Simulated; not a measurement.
# Al2BO3: a trial structure relaxed, part 2 of 3

The task: take a trial cell of Al2BO3 to zero force and stress.

DFT PBE, scalar-relativistic, plane waves, PAW. The steps go on from the part before.

## (4) A loose first relaxation

The input, input.yaml:

```yaml
crystal:
  lattice:
    - [2.9389883, 0.0, 0.0]
    - [-1.46949415, 2.54523853, 0.0]
    - [0.0, 0.0, 7.24273421]
  atoms:
    - { symbol: Al, position: [0.66666667, 0.33333333, 0.20511781] }
    - { symbol: Al, position: [0.33333333, 0.66666667, 0.79488219] }
    - { symbol: B, position: [0.0, 0.0, 0.5] }
    - { symbol: O, position: [0.0, 0.0, 0.0] }
    - { symbol: O, position: [0.33333333, 0.66666667, 0.41023563] }
    - { symbol: O, position: [0.66666667, 0.33333333, 0.58976437] }
basis:
  ecutwfc: 420
kpoints:
  mp_grid: { grid: [6, 6, 4] }
hamiltonian:
  xc: pbe
scf:
  occupations: { method: gaussian, width: 0.1 }
  lower_state_search: "off"
output:
  forces: true
  stress: true
  eigenvalues: true
relax:
  adjacent_minimum: "off"
  f_tol: 0.04
  max_steps: 70
  cell: { stress_tol: 0.4 }
```

On the command line:

```sh
$ dft run input.yaml --threads 1 --pin off --max-ram 2048MiB --backend cpu --events-out ev --progress --plain --runs-dir out
```

The program printed:

```text
Warning: RAYON_NUM_THREADS=1 ignored (pool sized by the plan → 1); use --threads N
Engine: dft, aarch64-unknown-linux-gnu
Pseudopotentials: kind: paw
Pseudopotential: Al, paw, valence charge 3, recommended cutoff 420 eV (normal), Al.paw
Pseudopotential: B, paw, valence charge 3, recommended cutoff 420 eV (normal), B.paw
Pseudopotential: O, paw, valence charge 6, recommended cutoff 420 eV (normal), O.paw
Functional definition: PBE
  parameter kappa = 0.804
  parameter beta = 0.06672455060314922
  exchange = pbe_x(kappa = kappa, mu = beta*pi^2/3)
  correlation = pbe_c(beta = beta)
Crystal: 6 atoms, lattice volume = 54.179 Å³
Basis set: ecut = 420 eV, 1057 PW (Γ), exchange–correlation on 40×40×100 points (8 copies of the dense FFT grid, shifted against one another)
Bands: 20, of which v1, the nominal top of the filled ones, is band 14 counted from 1 (13 counted from 0)
Symmetry: 12 space group operations
Space group: P-3m1 (ITA 164), of the structure as read, at distance tolerance 3.8e-5 Å
k-points: 24 of 144
Non-local potential: Al, projectors of the file, l = 0: 2, l = 1: 2, l = 2: 1
Non-local potential: B, projectors of the file, l = 0: 2, l = 1: 2, l = 2: 1
Non-local potential: O, projectors of the file, l = 0: 2, l = 1: 2, l = 2: 1
PAW form: soft (Blöchl's): semilocal exchange-correlation on the pseudo side does not see the compensation charge
PAW one-centre angular grid: Al, 110 points (default); XC on 64 Gauss nodes
PAW one-centre angular grid: B, 110 points (default); XC on 64 Gauss nodes
PAW one-centre angular grid: O, 110 points (default); XC on 64 Gauss nodes
Initial density: superposition of atomic densities (neutral atoms: chi_scale 0, normalization atom), corrected by the library's trained network
Initial wavefunctions: pseudopotential atomic-orbital guess
Functional: x = pbe(κ = 0.804, μ = 0.2195149727645171), c = pbe(β = 0.06672455060314922)
SCF iter   1: F=—  HF=-2927.063828 eV  |F-HF|=—  |Δ(HF+E_count)|=         —  Δρ=2.17e-2  dr2=8.88e-1  ethr=1.77e-3  ⟨swp⟩=5.3  Hψ=2400  notcnv=0
preconditioner: auto → none  [metal: Δε(μ)=0.037 eV  Ē_g=13.327 eV  σ=0.100 eV  W_gap=0.20  n_scr=4 (ndim 8)  ℏωp=26.2 eV  f_vac=0.000  D(μ)=4.27/eV (n_scr^D=50)  sad-step TF]
SCF iter   2: F=—  HF=-2927.037061 eV  |F-HF|=—  |Δ(HF+E_count)|=   2.68e-2  Δρ=1.80e-2  dr2=7.77e-1  ethr=1.77e-3  ⟨swp⟩=1.1  Hψ=674  notcnv=0
SCF iter   3: F=—  HF=-2926.949256 eV  |F-HF|=—  |Δ(HF+E_count)|=   8.78e-2  Δρ=7.53e-3  dr2=4.19e-2  ethr=1.77e-3  ⟨swp⟩=2.0  Hψ=579  notcnv=0
SCF iter   4: F=—  HF=-2926.942348 eV  |F-HF|=—  |Δ(HF+E_count)|=   6.91e-3  Δρ=2.46e-3  dr2=2.91e-3  ethr=1.55e-4  ⟨swp⟩=1.1  Hψ=675  notcnv=0  defer=32
SCF iter   5: F=—  HF=-2926.941909 eV  |F-HF|=—  |Δ(HF+E_count)|=   4.39e-4  Δρ=7.28e-4  dr2=3.77e-4  ethr=1.08e-5  ⟨swp⟩=2.0  Hψ=696  notcnv=0  defer=32
SCF iter   6: F=—  HF=-2926.941829 eV  |F-HF|=—  |Δ(HF+E_count)|=   8.04e-5  Δρ=7.16e-5  dr2=2.27e-6  ethr=1.40e-6  ⟨swp⟩=2.5  Hψ=676  notcnv=0  defer=32
SCF iter   7: F=—  HF=-2926.941912 eV  |F-HF|=—  |Δ(HF+E_count)|=   8.38e-5  Δρ=1.50e-5  dr2=1.26e-7  ethr=8.39e-9  ⟨swp⟩=2.1  Hψ=701  notcnv=0  defer=32
SCF iter   8: F=-2926.941912 eV  HF=-2926.941912 eV  |F-HF|=7.82e-11  |Δ(HF+E_count)|=   7.40e-9  Δρ=1.40e-6  dr2=8.97e-10  ethr=3.70e-10  ⟨swp⟩=8.7  Hψ=1901  notcnv=0
SCF 1 converged in 8 iterations: F = -2926.941912 eV  dr2 = 8.97e-10
relax step   1: F+E_penalty+E_count = -2926.94191231 eV  Δ(F+E_penalty+E_count) = +0.000e0 eV  max|allowed force component| = 2.783e0 eV/Å  Δτ_max = 0.0000 Å  P = +16.364 GPa  Ω = 54.179 Å³  (8 SCF iters, dr2 threshold 1.00e-7 eV, accepted)
Crystal: 6 atoms, lattice volume = 55.820 Å³
Basis set: ecut = 420 eV, 1069 PW (Γ), exchange–correlation on 40×40×100 points (8 copies of the dense FFT grid, shifted against one another)
Initial density: handed on by an earlier stage of this run
Initial wavefunctions: those handed on with the density
iter 1 solved again at ethr=1.21e-3 eV; its pass at ethr=3.10e-3 eV (dr2=3.27e-1 eV) is discarded
SCF iter   1: F=—  HF=-2928.353937 eV  |F-HF|=—  |Δ(HF+E_count)|=         —  Δρ=1.92e-2  dr2=3.26e-1  ethr=1.21e-3  ⟨swp⟩=1.0  Hψ=2858  notcnv=0
preconditioner: auto → none  [metal: Δε(μ)=0.017 eV  Ē_g=13.089 eV  σ=0.100 eV  W_gap=0.10  n_scr=4 (ndim 8)  ℏωp=25.8 eV  f_vac=0.000  D(μ)=4.27/eV (n_scr^D=50)]
SCF iter   2: F=—  HF=-2928.312202 eV  |F-HF|=—  |Δ(HF+E_count)|=   4.17e-2  Δρ=6.84e-3  dr2=1.34e-2  ethr=1.21e-3  ⟨swp⟩=2.0  Hψ=621  notcnv=0
SCF iter   3: F=—  HF=-2928.311340 eV  |F-HF|=—  |Δ(HF+E_count)|=   8.62e-4  Δρ=2.13e-3  dr2=1.22e-3  ethr=4.96e-5  ⟨swp⟩=2.0  Hψ=922  notcnv=0
SCF iter   4: F=—  HF=-2928.311451 eV  |F-HF|=—  |Δ(HF+E_count)|=   1.10e-4  Δρ=5.96e-4  dr2=1.08e-4  ethr=4.52e-6  ⟨swp⟩=1.2  Hψ=475  notcnv=0
SCF iter   5: F=—  HF=-2928.311551 eV  |F-HF|=—  |Δ(HF+E_count)|=   1.00e-4  Δρ=7.33e-5  dr2=1.26e-6  ethr=4.01e-7  ⟨swp⟩=1.8  Hψ=635  notcnv=0
SCF iter   6: F=-2928.311552 eV  HF=-2928.311552 eV  |F-HF|=1.53e-8  |Δ(HF+E_count)|=   5.45e-7  Δρ=1.29e-5  dr2=3.36e-8  ethr=2.22e-9  ⟨swp⟩=6.3  Hψ=2056  notcnv=0
SCF 2 converged in 6 iterations: F = -2928.311552 eV  dr2 = 3.36e-8
relax step   2: F+E_penalty+E_count = -2928.31155155 eV  Δ(F+E_penalty+E_count) = -1.370e0 eV  max|allowed force component| = 1.703e0 eV/Å  Δτ_max = 0.1049 Å  P = +5.598 GPa  Ω = 55.820 Å³  energy of the carried Pulay correction = -6.456e-3 eV  (6 SCF iters, dr2 threshold 6.00e-7 eV, accepted)
Crystal: 6 atoms, lattice volume = 56.515 Å³
Basis set: ecut = 420 eV, 1119 PW (Γ), exchange–correlation on 40×40×100 points (8 copies of the dense FFT grid, shifted against one another)
iter 1 solved again at ethr=6.71e-4 eV; its pass at ethr=3.10e-3 eV (dr2=1.81e-1 eV) is discarded
SCF iter   1: F=—  HF=-2929.188244 eV  |F-HF|=—  |Δ(HF+E_count)|=         —  Δρ=1.23e-2  dr2=1.81e-1  ethr=6.71e-4  ⟨swp⟩=1.0  Hψ=2829  notcnv=0
preconditioner: auto → none  [metal: Δε(μ)=0.020 eV  Ē_g=13.098 eV  σ=0.100 eV  W_gap=0.11  n_scr=6 (ndim 8)  ℏωp=25.7 eV  f_vac=0.000  D(μ)=5.24/eV (n_scr^D=64)]
SCF iter   2: F=—  HF=-2929.162151 eV  |F-HF|=—  |Δ(HF+E_count)|=   2.61e-2  Δρ=4.91e-3  dr2=1.20e-2  ethr=6.69e-4  ⟨swp⟩=2.0  Hψ=644  notcnv=0  defer=1
SCF iter   3: F=—  HF=-2929.160788 eV  |F-HF|=—  |Δ(HF+E_count)|=   1.36e-3  Δρ=1.22e-3  dr2=1.07e-3  ethr=4.45e-5  ⟨swp⟩=2.0  Hψ=776  notcnv=0  defer=1
SCF iter   4: F=—  HF=-2929.160709 eV  |F-HF|=—  |Δ(HF+E_count)|=   7.87e-5  Δρ=4.06e-4  dr2=4.14e-5  ethr=3.95e-6  ⟨swp⟩=1.5  Hψ=489  notcnv=0  defer=1
SCF iter   5: F=—  HF=-2929.160640 eV  |F-HF|=—  |Δ(HF+E_count)|=   6.94e-5  Δρ=5.55e-5  dr2=8.83e-7  ethr=1.53e-7  ⟨swp⟩=2.2  Hψ=743  notcnv=0  defer=1
SCF iter   6: F=-2929.160640 eV  HF=-2929.160640 eV  |F-HF|=9.46e-10  |Δ(HF+E_count)|=   1.34e-7  Δρ=9.14e-6  dr2=2.41e-8  ethr=2.22e-9  ⟨swp⟩=6.7  Hψ=1933  notcnv=0
SCF 3 converged in 6 iterations: F = -2929.160640 eV  dr2 = 2.41e-8
relax step   3: F+E_penalty+E_count = -2929.16064016 eV  Δ(F+E_penalty+E_count) = -8.491e-1 eV  max|allowed force component| = 1.055e0 eV/Å  Δτ_max = 0.0851 Å  P = -1.421 GPa  Ω = 56.515 Å³  energy of the carried Pulay correction = -9.133e-3 eV  (6 SCF iters, dr2 threshold 6.00e-7 eV, accepted)
[... from here on, the SCF cycles and remarks between the steps are left out ...]
relax step   4: F+E_penalty+E_count = -2929.92559821 eV  Δ(F+E_penalty+E_count) = -7.650e-1 eV  max|allowed force component| = 1.254e0 eV/Å  Δτ_max = 0.0624 Å  P = -6.346 GPa  Ω = 56.573 Å³  energy of the carried Pulay correction = -9.355e-3 eV  (6 SCF iters, dr2 threshold 6.00e-7 eV, accepted)
relax step   5: F+E_penalty+E_count = -2930.63540599 eV  Δ(F+E_penalty+E_count) = -7.098e-1 eV  max|allowed force component| = 4.651e-1 eV/Å  Δτ_max = 0.0469 Å  P = -4.500 GPa  Ω = 54.999 Å³  energy of the carried Pulay correction = -3.253e-3 eV  (6 SCF iters, dr2 threshold 6.00e-7 eV, accepted)
relax step   6: F+E_penalty+E_count = -2930.78082092 eV  Δ(F+E_penalty+E_count) = -1.454e-1 eV  max|allowed force component| = 6.842e-1 eV/Å  Δτ_max = 0.0261 Å  P = -2.612 GPa  Ω = 53.630 Å³  energy of the carried Pulay correction = +2.202e-3 eV  (6 SCF iters, dr2 threshold 6.00e-7 eV, accepted)
relax step   7: F+E_penalty+E_count = -2930.81697121 eV  Δ(F+E_penalty+E_count) = -3.615e-2 eV  max|allowed force component| = 1.493e-1 eV/Å  Δτ_max = 0.0334 Å  P = +0.634 GPa  Ω = 53.294 Å³  energy of the carried Pulay correction = +3.562e-3 eV  (6 SCF iters, dr2 threshold 6.00e-7 eV, accepted)
relax step   8: F+E_penalty+E_count = -2930.81771390 eV  Δ(F+E_penalty+E_count) = -7.427e-4 eV  max|allowed force component| = 5.208e-2 eV/Å  Δτ_max = 0.0060 Å  P = +0.212 GPa  Ω = 53.309 Å³  energy of the carried Pulay correction = +3.501e-3 eV  (6 SCF iters, dr2 threshold 6.00e-7 eV, accepted)
relax step   9: F+E_penalty+E_count = -2930.81767182 eV  Δ(F+E_penalty+E_count) = +4.209e-5 eV  max|allowed force component| = 3.988e-4 eV/Å  Δτ_max = 0.0019 Å  P = +0.056 GPa  Ω = 53.366 Å³  energy of the carried Pulay correction = +3.272e-3 eV  (6 SCF iters, dr2 threshold 1.69e-7 eV, accepted)
relax step  10: F+E_penalty+E_count = -2931.07173616 eV  Δ(F+E_penalty+E_count) = -2.541e-1 eV  max|allowed force component| = 3.252e-2 eV/Å  Δτ_max = 0.0000 Å  P = +4.424 GPa  Ω = 53.366 Å³  stress off target by 1.18e1 GPa  SCF on the basis re-selected at this cell (its energy is not comparable with the rows above)  (6 SCF iters)
relax step  11: F+E_penalty+E_count = -2931.12424715 eV  Δ(F+E_penalty+E_count) = -5.251e-2 eV  max|allowed force component| = 3.757e-2 eV/Å  Δτ_max = 0.0135 Å  P = +1.851 GPa  Ω = 54.341 Å³  energy of the carried Pulay correction = -4.264e-3 eV  (6 SCF iters, dr2 threshold 6.00e-7 eV, accepted)
relax step  12: F+E_penalty+E_count = -2931.13079582 eV  Δ(F+E_penalty+E_count) = -6.549e-3 eV  max|allowed force component| = 3.431e-2 eV/Å  Δτ_max = 0.0106 Å  P = +0.095 GPa  Ω = 55.083 Å³  energy of the carried Pulay correction = -7.529e-3 eV  (6 SCF iters, dr2 threshold 6.00e-7 eV, accepted)
relax step  13: F+E_penalty+E_count = -2931.13078053 eV  Δ(F+E_penalty+E_count) = +1.529e-5 eV  max|allowed force component| = 3.241e-3 eV/Å  Δτ_max = 0.0027 Å  P = -0.008 GPa  Ω = 55.198 Å³  energy of the carried Pulay correction = -8.010e-3 eV  (6 SCF iters, dr2 threshold 6.00e-7 eV, accepted)
relax step  14: F+E_penalty+E_count = -2931.14259905 eV  Δ(F+E_penalty+E_count) = -1.182e-2 eV  max|allowed force component| = 3.767e-3 eV/Å  Δτ_max = 0.0000 Å  P = +0.335 GPa  Ω = 55.198 Å³  stress off target by 6.58e-1 GPa  SCF on the basis re-selected at this cell (its energy is not comparable with the rows above)  (6 SCF iters)
relax step  15: F+E_penalty+E_count = -2931.14222924 eV  Δ(F+E_penalty+E_count) = +3.698e-4 eV  max|allowed force component| = 4.605e-4 eV/Å  Δτ_max = 0.0024 Å  P = +0.027 GPa  Ω = 55.362 Å³  energy of the carried Pulay correction = -7.137e-4 eV  (6 SCF iters, dr2 threshold 6.00e-7 eV, accepted)
iter 1 solved again at ethr=4.60e-7 eV; its pass at ethr=3.10e-3 eV (dr2=1.24e-4 eV) is discarded
SCF iter   1: F=—  HF=-2931.143022 eV  |F-HF|=—  |Δ(HF+E_count)|=         —  Δρ=3.45e-5  dr2=9.80e-8  ethr=4.60e-7  ⟨swp⟩=2.9  Hψ=3728  notcnv=0
eigensolver tolerance schedule: the retry pair's looser diagonalisation over-reported the residual by 1267.59 of it (diagonalisation noise at 0.23 of the residual, at the tolerance the schedule requests for it); recorded, not acted on — ethr = c·dr2/N_el stays at c = 1.0e-1
preconditioner: auto → none  [metal: Δε(μ)=0.051 eV  Ē_g=13.826 eV  σ=0.100 eV  W_gap=0.27  n_scr=6 (ndim 8)  ℏωp=25.9 eV  f_vac=0.000  D(μ)=5.25/eV (n_scr^D=66)]
SCF iter   2: F=—  HF=-2931.142892 eV  |F-HF|=—  |Δ(HF+E_count)|=   1.30e-4  Δρ=1.67e-5  dr2=1.55e-8  ethr=3.63e-10  ⟨swp⟩=2.3  Hψ=828  notcnv=0
iter 3 did not close the SCF: its close was put off for the readings that it lacked (scf_convergence_deferred on its scf_iter line)
SCF iter   3: F=-2931.142892 eV  HF=-2931.142892 eV  |F-HF|=7.89e-9  |Δ(HF+E_count)|=   3.04e-7  Δρ=3.06e-6  dr2=1.58e-9  ethr=5.73e-11  ⟨swp⟩=2.7  Hψ=821  notcnv=0
iter 4 did not close the SCF: its close was put off for the readings that it lacked (scf_convergence_deferred on its scf_iter line)
SCF iter   4: F=-2931.142892 eV  HF=-2931.142892 eV  |F-HF|=5.05e-11  |Δ(HF+E_count)|=   8.88e-9  Δρ=4.25e-7  dr2=1.19e-10  ethr=5.84e-12  ⟨swp⟩=2.6  Hψ=804  notcnv=0
iter 5 did not close the SCF: its close was put off for the readings that it lacked (scf_convergence_deferred on its scf_iter line)
SCF iter   5: F=-2931.142892 eV  HF=-2931.142892 eV  |F-HF|=6.37e-12  |Δ(HF+E_count)|=  3.09e-11  Δρ=1.68e-7  dr2=1.18e-11  ethr=1.00e-12  ⟨swp⟩=1.0  Hψ=480  notcnv=0
SCF iter   6: F=-2931.142892 eV  HF=-2931.142892 eV  |F-HF|=0.00e0  |Δ(HF+E_count)|=  1.36e-12  Δρ=2.78e-8  dr2=5.46e-13  ethr=1.00e-12  ⟨swp⟩=1.8  Hψ=1137  notcnv=0
SCF 16 converged in 6 iterations: F = -2931.142892 eV  dr2 = 5.46e-13
relax step  16: F+E_penalty+E_count = -2931.14289189 eV  Δ(F+E_penalty+E_count) = -6.626e-4 eV  max|allowed force component| = 6.452e-4 eV/Å  Δτ_max = 0.0000 Å  P = +0.035 GPa  Ω = 55.362 Å³  stress off target by 7.11e-2 GPa  SCF on the basis re-selected at this cell (its energy is not comparable with the rows above)  (6 SCF iters)
basis re-selected at this cell: Δ(F+E_penalty+E_count) = -6.626e-4 eV, ΔP = +0.008 GPa vs the last step (what re-selecting the basis moved, of the pressure what is left beyond the Pulay correction that the steps carried, after the strain that the cell walked since its last selection, with what the two solves' SCF thresholds leave and, on support functions, any second-order correction that the steps lacked; it is no measure of the basis error at this ecutwfc). This SCF's stress stands 7.11e-2 GPa from its target on what of the cell is left free (relax.cell.stress_tol is 4.00e-1 GPa) and its largest allowed force component is 6.45e-4 eV/Å (relax.f_tol is 4.00e-2 eV/Å): within both
SCF converged after 6 iterations
Free energy (F): -2931.142892 eV
Harris-Foulkes:  -2931.142892 eV  (|F-HF|=0.00e0)
Internal energy: -2931.116623 eV  (E = F + TS)
E sigma→0 (E₀):  -2931.129758 eV
Entropy (-TS):   -0.026268 eV (-4.378 meV/atom)
Fermi energy:    9.029216 eV
--- Per-component energies (eV) ---
  E_band       = 33.420622
  E_kinetic    = 621.015585
  E_local      = -1431.565785  (includes V_loc(G=0)·N_el)
  E_nonlocal   = 174.385964
  E_hartree    = 582.365037
  E_xc         = -333.243171
  E_vxc        = -379.306671  (∫ρ·V_xc dr)
  E_paw        = -1486.229858  (= ΣΔE_a)
  E_vpaw       = -115.845844  (= ΣTr[D̂ρ^β])
  E_aug_tail   = 0.007319  (compensation charges beyond the density's cutoff)
  E_ewald      = -1057.851715
  E_smearing   = -0.026268  (= −TS)
  E_closure    = -0.000000  (closes the sum)
  Σ components = -2931.142892   (vs F -2931.142892, Δ=0.00e0)
--- Forces (eV/Å), atoms counted from 1 ---
  atom   1  Al     0.00000000    -0.00000000    -0.00064524
  atom   2  Al     0.00000000     0.00000000     0.00064524
  atom   3  B      0.00000000     0.00000000     0.00000000
  atom   4  O      0.00000000     0.00000000     0.00000000
  atom   5  O      0.00000000     0.00000000     0.00026814
  atom   6  O      0.00000000    -0.00000000    -0.00026814
  max |Σ_I F_I| component: 1.85e-17 eV/Å
--- Stress (GPa, compression-positive) ---
        0.017439      -0.000000      -0.000000
       -0.000000       0.017439      -0.000000
       -0.000000      -0.000000       0.071114
  P = ⅓ Tr σ = 0.0353 GPa (0.353 kbar)
--- Band table (eV; the first three rows and the last of 24) ---
  k-point 0: bands = ["-12.4501", "-12.3498", "-9.0408", "-1.5871", "0.9804", "4.6942", "4.8628", "6.2357", "6.2357", "7.3029", "7.3029", "7.3409", "7.3409", "9.1998", "12.8868", "15.0219", "16.0846", "17.1820", "17.8864", "17.8864"]
  k-point 1: bands = ["-12.4377", "-12.3632", "-9.0380", "-1.6559", "1.3257", "3.4433", "6.1732", "6.2356", "6.2356", "7.3030", "7.3030", "7.3406", "7.3406", "8.7043", "13.2371", "15.0021", "15.6048", "17.6376", "17.8860", "17.8860"]
  k-point 2: bands = ["-12.4171", "-12.3848", "-9.0352", "-1.7182", "2.0153", "2.4561", "6.2356", "6.2356", "7.3031", "7.3031", "7.3140", "7.3406", "7.3406", "7.7872", "13.6602", "14.8945", "15.2331", "17.8857", "17.8857", "18.0392"]
  k-point 23: bands = ["-10.2533", "-8.7975", "-8.7975", "0.6100", "1.7098", "1.7098", "2.4027", "2.6266", "2.6266", "3.9413", "7.0141", "7.0141", "10.1019", "10.1019", "10.3163", "12.1002", "12.7810", "12.7810", "17.8892", "18.5433"]
--- Relaxed structure (13 steps of the walk, 13 accepted, 3 SCFs on fresh bases) ---
  F+E_penalty+E_count = -2931.14289189 eV   max|allowed force component| = 6.452e-4 eV/Å   (the final SCF, on the basis selected at the relaxed cell)
  cell:  # Å, volume = 55.3623 Å³
    - [2.6289340262784284, 0.0, -4.986250850916886e-35]
    - [-1.3144670131392142, 2.2767236516304257, 2.6322890485057584e-32]
    - [-1.228793241949308e-34, 7.483350843471284e-32, 9.249622975883907]
  atoms:
    - { symbol: Al, position: [0.6666666666666666, 0.3333333333333333, 0.1595778156643986] }
    - { symbol: Al, position: [0.3333333333333333, 0.6666666666666666, 0.8404221843356016] }
    - { symbol: B, position: [-1.1153198886196036e-32, 2.805323746408796e-32, 0.5] }
    - { symbol: O, position: [1.8058173691963344e-32, 1.313124087186458e-31, -3.592683561924068e-19] }
    - { symbol: O, position: [0.3333333333333333, 0.6666666666666666, 0.4071924335970924] }
    - { symbol: O, position: [0.6666666666666666, 0.3333333333333333, 0.5928075664029077] }
```

Run time: 32 s. Hardware: 1 thread of Arm Neoverse V1, shared host; peak memory 0.32 GiB.

The steps of the relaxation:

```
step  energy from step 1 (eV/cell)  largest force component (eV/Å)  pressure (GPa)  volume (Å³)
   1                        0.0000                          2.7831           16.36        54.18
   2                       -1.3696                          1.7028            5.60        55.82
   3                       -2.2187                          1.0547           -1.42        56.51
   4                       -2.9837                          1.2541           -6.35        56.57
   5                       -3.6935                          0.4651           -4.50        55.00
   6                       -3.8389                          0.6842           -2.61        53.63
   7                       -3.8751                          0.1493            0.63        53.29
   8                       -3.8758                          0.0521            0.21        53.31
   9                       -3.8758                          0.0004            0.06        53.37
  10                       -4.1298                          0.0325            4.42        53.37
  11                       -4.1823                          0.0376            1.85        54.34
  12                       -4.1889                          0.0343            0.09        55.08
  13                       -4.1889                          0.0032           -0.01        55.20
  14                       -4.2007                          0.0038            0.34        55.20
  15                       -4.2003                          0.0005            0.03        55.36
  16                       -4.2010                          0.0006            0.04        55.36
```

Step 1 is the start. Steps 10, 14, 16 each repeat the geometry before them on a plane-wave basis chosen anew, so the energy can jump there without any move.

|  | before | after | change |
| --- | --- | --- | --- |
| a (Å) | 2.939 | 2.629 | -10.5 % |
| b (Å) | 2.939 | 2.629 | -10.5 % |
| c (Å) | 7.243 | 9.250 | +27.7 % |
| volume (Å³/atom) | 9.03 | 9.23 | +2.2 % |
| shortest distance (Å) | 1.817 | 1.744 | -4.0 % |
| space group (0.01 Å) | P-3m1 | P-3m1 | same |

The run keeps the 12 symmetry operations of the start, so it could not have lowered the symmetry.

## (5) Spin check on a coarse mesh

The input, input.yaml:

```yaml
crystal:
  lattice:
    - [2.6289340263, 0.0, 0.0]
    - [-1.3144670131, 2.2767236516, 0.0]
    - [0.0, 0.0, 9.2496229759]
  atoms:
    - { symbol: Al, position: [0.6666666667, 0.3333333333, 0.1595778157] }
    - { symbol: Al, position: [0.3333333333, 0.6666666667, 0.8404221843] }
    - { symbol: B, position: [0.0, 0.0, 0.5] }
    - { symbol: O, position: [0.0, 0.0, 0.0], spin: 1.0 }
    - { symbol: O, position: [0.3333333333, 0.6666666667, 0.4071924336], spin: 1.0 }
    - { symbol: O, position: [0.6666666667, 0.3333333333, 0.5928075664], spin: 1.0 }
basis:
  ecutwfc: 420
kpoints:
  mp_grid: { grid: [6, 6, 2] }
hamiltonian:
  xc: pbe
scf:
  occupations: { method: gaussian, width: 0.1 }
  lower_state_search: "off"
output:
  forces: true
  stress: true
  eigenvalues: true
  populations: true
magnetization:
  spin_polarized: true
```

On the command line:

```sh
$ dft run input.yaml --threads 1 --pin off --max-ram 2048MiB --backend cpu --events-out ev --progress --plain --runs-dir out
```

The program printed (excerpt; [...] marks lines left out):

```text
[...]
SCF converged after 27 iterations
Magnetization: -0.0000 μB (13.5000 up, 13.5000 down)
Absolute magnetization: 0.0000 μB (∫|ρ↑−ρ↓|, with the PAW one-centre terms)
Spin contamination: 0.0000 ħ² per cell (⟨S²⟩ above its minimum at these occupations)
[...]
--- Löwdin populations: 6 sites ---
  site symbol       q [e]    m [muB]
     0     Al      2.3485    -0.0000
     1     Al      2.3485    -0.0000
     2      B      2.4494    -0.0000
     3      O      6.7656    -0.0000
     4      O      6.4168    -0.0000
     5      O      6.4168    -0.0000
  spilling = 0.009423 (of n_electrons = 27.000000)
```

Wall time 6.1 s (1 thread of Arm Neoverse V1, shared host); peak memory 0.29 GiB.

Per atom:

```
atom  Löwdin electrons
 Al1              2.35
 Al2              2.35
  B3              2.45
  O4              6.77
  O5              6.42
  O6              6.42
```

The Löwdin counts miss 0.25 of the 27 electrons, which the atomic orbitals do not span, so they are no charges.

The same cell is solved with trial moments on O. The largest site moment that stays is 0.00 μB and the cell's total 0.00 μB. The workflow keeps spin only above 0.25 μB on a site, so the next run goes without spin.

[end of part 2 of 3]
